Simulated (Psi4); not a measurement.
# SnS (SMILES [S][Sn]) at wB97X/def2-TZVP (core potential)

What is the energy change on altering one bond length of SnS at wB97X/def2-TZVP (core potential)? 

The results are computed with Psi4 1.11.

3 further runs of the same task are left out: 1 that didn't finish, 2 set aside as unsound or not needed.

### 1 The molecule

SnS has 2 atoms, charge 0, and is taken as a singlet. As SMILES, `[S][Sn]`. The bond length is the measured one.

Bond lengths: S1–Sn2 2.209 Å.

### 2 Energy and gradient at wB97X/def2-TZVP (core potential)

Contents of job.json:

```json
{
  "schema_name": "qcschema_input",
  "schema_version": 1,
  "molecule": {
    "schema_name": "qcschema_molecule",
    "schema_version": 2,
    "symbols": ["S", "Sn"],
    "geometry": [0.0, 0.0, 0.0, 0.0, 0.0, 4.17445414],
    "molecular_charge": 0,
    "molecular_multiplicity": 1,
    "fix_symmetry": "c1",
    "fix_com": true,
    "fix_orientation": true
  },
  "driver": "gradient",
  "model": {
    "method": "wb97x",
    "basis": "def2-TZVP"
  },
  "keywords": {
    "puream": true,
    "e_convergence": 1e-09,
    "d_convergence": 1e-08,
    "scf_type": "pk",
    "dft_radial_points": 99,
    "dft_spherical_points": 590,
    "scf_properties": ["WIBERG_LOWDIN_INDICES", "QUADRUPOLE", "DIPOLE"]
  }
}
```

Started as:

```console
psi4 --qcschema job.json -n 1 --memory 1600MB
```

stdout (excerpt; [...] marks lines left out):

```text
[...]
    !!!  WARNING: ECP capability is in beta. Please check occupations closely.  !!!
[...]
  Running in c1 symmetry.
[...]
  Nuclear repulsion =   84.322401970380739
[...]
  Multiplicity = 1
[...]
  Nalpha       = 19
  Nbeta        = 19
[...]
    Number of basis functions: 87
[...]
 WARNING: Atomic UHF is not converging! Try casting from a smaller basis or call Rob at CCMST.
   -------------------------
[...]
   @RKS iter   1:  -612.40757461724149   -1.35722e+00   7.38917e-03 DIIS/ADIIS
[...]
   @RKS iter  13:  -612.57942096792453   -1.81899e-12   1.53758e-09 DIIS
[...]
    Orbital Energies [Eh]
    ---------------------
    Doubly Occupied:
       1A    -88.806689     2A     -7.994550     3A     -5.952556
       4A     -5.952005     5A     -5.952005     6A     -5.225374
       7A     -3.576929     8A     -3.576929     9A     -3.565120
      10A     -1.162925    11A     -1.162925    12A     -1.157253
      13A     -1.153818    14A     -1.153818    15A     -0.788460
      16A     -0.533846    17A     -0.350869    18A     -0.348561
      19A     -0.348561
[...]
  @RKS Final Energy:  -612.57942096792453
   => Energetics <=
    Nuclear Repulsion Energy =             84.3224019703807386
    One-Electron Energy =               -1094.9906396839221543
    Two-Electron Energy =                 430.1523086498411317
    DFT Exchange-Correlation Energy =     -32.0634919042243354
    Empirical Dispersion Energy =           0.0000000000000000
    VV10 Nonlocal Energy =                  0.0000000000000000
    Total Energy =                       -612.5794209679245341
[...]
 Multipole Moments:
 ------------------------------------------------------------------------------------
     Multipole            Electronic (a.u.)      Nuclear  (a.u.)        Total (a.u.)
 ------------------------------------------------------------------------------------
 L = 1.  Multiply by 2.5417464519 to convert [e a0] to [Debye]
 Dipole X            :         -0.0000000            0.0000000           -0.0000000
 Dipole Y            :         -0.0000000            0.0000000           -0.0000000
 Dipole Z            :        -90.3523986           91.8379911            1.4855925
 Magnitude           :                                                    1.4855925
 L = 2.  Multiply by 1.3450342976 to convert [e a0^2] to [Debye ang]
 Quadrupole XX       :        -26.9229175            0.0000000          -26.9229175
 Quadrupole XY       :          0.0000000            0.0000000            0.0000000
[...]
  -Total Gradient:
     Atom            X                  Y                   Z
    ------   -----------------  -----------------  -----------------
       1        0.000000000432    -0.000000003408    -0.011453742019
       2       -0.000000000468     0.000000003155     0.012408626681
[...]
```

The result, in JSON:

```text
{
 "driver": "gradient",
 "model": {
  "method": "wb97x",
  "basis": "def2-TZVP"
 },
 "success": true,
 "return_result": [4.3221007893398494e-10, -3.4080624276026947e-09, -0.011453742018779273, -4.680976607086269e-10, 3.1551508391172583e-09, 0.012408626680957463],
 "properties": {
  "calcinfo_nbasis": 87,
  "calcinfo_nmo": 87,
  "calcinfo_nalpha": 19,
  "calcinfo_nbeta": 19,
  "calcinfo_natom": 2,
  "nuclear_repulsion_energy": 84.32240197038074,
  "return_energy": -612.5794209679245,
  "return_gradient": [4.3221007893398494e-10, -3.4080624276026947e-09, -0.011453742018779273, -4.680976607086269e-10, 3.1551508391172583e-09, 0.012408626680957463],
  "scf_one_electron_energy": -1094.9906396839222,
  "scf_two_electron_energy": 430.15230864984113,
  "scf_xc_energy": -32.063491904224335,
  "scf_dipole_moment": [-3.222871249304342e-08, -1.9480619944143884e-08, 1.4855924692509745],
  "scf_total_energy": -612.5794209679245,
  "scf_total_gradient": [4.3221007893398494e-10, -3.4080624276026947e-09, -0.011453742018779273, -4.680976607086269e-10, 3.1551508391172583e-09, 0.012408626680957463],
  "scf_iterations": 13
 }
}
```

Wall time 20 s (1 thread of Intel Xeon 6975P-C (Granite Rapids), shared host); peak memory 0.62 GiB.

### 3 The distorted shape: a single-point energy at wB97X/def2-TZVP (core potential)

Contents of job.dat:

```
memory 1600 mb

molecule {
  0 1
  S
  Sn 1 r2

  r2 = 4.8599
  units angstrom
  symmetry c1
  no_reorient
  no_com
}

set {
  basis def2-TZVP
  puream true
  e_convergence 1e-09
  d_convergence 1e-08
  scf_type pk
  dft_radial_points 99
  dft_spherical_points 590
}

e_tot, wfn = energy("wb97x", return_wfn=True)
oeprop(wfn, "MULLIKEN_CHARGES", "MAYER_INDICES", "DIPOLE")
print_variables()
```

Started as:

```console
psi4 job.dat job.out -n 1
```

job.out (excerpt; [...] marks lines left out):

```text
[...]
    !!!  WARNING: ECP capability is in beta. Please check occupations closely.  !!!
[...]
  Running in c1 symmetry.
[...]
  Nuclear repulsion =   38.328026946200545
[...]
  Multiplicity = 1
[...]
  Nalpha       = 19
  Nbeta        = 19
[...]
    Number of basis functions: 87
[...]
   @RKS iter   1:  -611.61384939763752   -1.12638e+00   8.81105e-03 DIIS/ADIIS
[...]
   @RKS iter  30:  -612.24022953728752   -7.71934e-11   8.96332e-09 DIIS
[...]
    Orbital Energies [Eh]
    ---------------------
    Doubly Occupied:
       1A    -88.784772     2A     -7.966786     3A     -5.925245
       4A     -5.925244     5A     -5.923934     6A     -5.319937
       7A     -3.668355     8A     -3.666551     9A     -3.666551
      10A     -1.250302    11A     -1.249861    12A     -1.249861
      13A     -1.248453    14A     -1.248453    15A     -0.696568
      16A     -0.610615    17A     -0.263333    18A     -0.245227
      19A     -0.245227
[...]
  @RKS Final Energy:  -612.24022953728752
   => Energetics <=
    Nuclear Repulsion Energy =             38.3280269462005450
    One-Electron Energy =               -1001.6389360007185587
    Two-Electron Energy =                 382.9737708410030450
    DFT Exchange-Correlation Energy =     -31.9030913237725500
    Empirical Dispersion Energy =           0.0000000000000000
    VV10 Nonlocal Energy =                  0.0000000000000000
    Total Energy =                       -612.2402295372874050
[...]
 Multipole Moments:
 ------------------------------------------------------------------------------------
     Multipole            Electronic (a.u.)      Nuclear  (a.u.)        Total (a.u.)
 ------------------------------------------------------------------------------------
 L = 1.  Multiply by 2.5417464519 to convert [e a0] to [Debye]
 Dipole X            :          0.0000001            0.0000000            0.0000001
 Dipole Y            :         -0.0000000            0.0000000           -0.0000000
 Dipole Z            :         78.1850160          -73.4743947            4.7106212
 Magnitude           :                                                    4.7106212
[...]
  Mulliken Charges: (a.u.)
   Center  Symbol    Alpha    Beta     Spin     Total
       1     S     8.24573  8.24573  0.00000 -0.49147
       2    SN    10.75427 10.75427  0.00000  0.49147
   Total alpha = 19.00000, Total beta = 19.00000, Total charge =  0.00000
  Mayer Bond Indices:
[...]
```

Run time: 14 s. Hardware: 1 thread of Intel Xeon 6975P-C (Granite Rapids), shared host; peak memory 0.58 GiB.

### 4 Outcome

Level: wB97X/def2-TZVP (core potential).

| quantity | value |
| --- | --- |
| first shape: total energy | -612.57942 Eh |
| first shape: dipole moment | 3.78 D |
| first shape: HOMO energy | -9.48 eV |
| first shape: LUMO energy | -0.73 eV |
| first shape: HOMO–LUMO gap | 8.76 eV |
| first shape: largest force on an atom | 0.638 eV/Å |
| distorted shape: total energy | -612.24023 Eh |
| distorted shape: dipole moment | 11.97 D |
| distorted shape: HOMO energy | -6.67 eV |
| distorted shape: LUMO energy | -3.70 eV |
| distorted shape: HOMO–LUMO gap | 2.97 eV |
| energy change with the S1–Sn2 bond stretched from 2.209 to 4.860 Å | 9.230 eV |

**Reading.** One bond (distorted shape) is far stretched, which a spin-restricted single reference describes badly; a broken-symmetry solution may lie lower. With the S1–Sn2 bond stretched from 2.209 to 4.860 Å the energy rises by 9.23 eV (213 kcal/mol). The first shape isn't relaxed at this level, so the change isn't measured from a minimum. A restricted reference can't describe the breaking bond well at this length. The largest force (first shape) is 0.64 eV/Å: the shape isn't a stationary point for this species at this level.
